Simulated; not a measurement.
# AsFH4Si, SMILES F[SiH2][AsH2]: a ladder of basis sets

Computed with the DFT code, driven from Python.

The cells in order, each with its output:

In [1]:
```python
from dataclasses import dataclass
import warnings

import dft as az
from ase import Atoms
```

In [2]:
```python
@dataclass(frozen=True)
class RunConfig:
    level: str = "mp2"
    net_charge: int = 1
```

In [3]:
```python
opts = RunConfig()
```

In [4]:
```python
warnings.simplefilter("ignore", az.DeckWarning)

atoms = Atoms(["F", "Si", "As", "H", "H", "H", "H"], positions=[
    (-2.1431, -0.1132, 0.2623),
    (-0.6809, -0.1961, -0.4814),
    (0.9226, -0.4057, 1.1409),
    (-0.5765, -1.3632, -1.3603),
    (-0.4135, 1.0079, -1.2943),
    (0.8275, 1.1145, 1.5546),
    (2.1252, -0.1122, 0.1326),
])
mol = az.Crystal.molecule_from_ase(atoms)
```

In [5]:
```python
job = (
    mol.calculation()
    .correlation(opts.level)
    .charge(opts.net_charge)
)
```

In [6]:
```python
energies = {}
for basis in ["cc-pVDZ", "cc-pVTZ"]:
    data = job.basis(gaussian=basis).run(threads=1, backend="cpu").report
    size = data["n_frozen"] + data["n_occupied"][0] + data["n_virtual"][0]
    energies[basis] = (data["reference_energy_ev"] / 27.211386246, data["free_energy_ev"] / 27.211386246)
    print(f"{basis:14s} {size:4d} orbitals  reference {energies[basis][0]:14.6f} Ha  total {energies[basis][1]:14.6f} Ha")
```
```text
cc-pVDZ          79 orbitals  reference   -2624.581857 Ha  total   -2624.981431 Ha
cc-pVTZ         163 orbitals  reference   -2624.717613 Ha  total   -2625.283662 Ha
```

In [7]:
```python
small, large = (energies[b][1] - energies[b][0] for b in ("cc-pVDZ", "cc-pVTZ"))
limit = (3 ** 3 * large - 2 ** 3 * small) / (3 ** 3 - 2 ** 3)
print(f"correlation energy: {small:.6f} and {large:.6f} Ha, extrapolated {limit:.6f} Ha")
print(f"share caught by the larger set: {100 * large / limit:.1f} %")
```
```text
correlation energy: -0.399573 and -0.566049 Ha, extrapolated -0.636144 Ha
share caught by the larger set: 89.0 %
```

The input holds a mistake (the net charge is wrong for this system), so what it prints is no property of AsFH4Si. The geometry is a force-field or estimated start, not a minimum of this method, and the last set is no limit. Much of the fall in a total is atomic energy, which cancels in bond and reaction energies. Inner cores stay frozen; a filled d shell under the valence of the heavier atoms is correlated with it. For Al to Cl the sets with a tight d function, cc-pV(X+d)Z, are usual. An extrapolation from small basis sets is rough. The whole script took 16 s on 1 thread of Intel(R) Xeon(R) Processor @ 2.30GHz, on a shared host, peak memory 0.52 GiB.
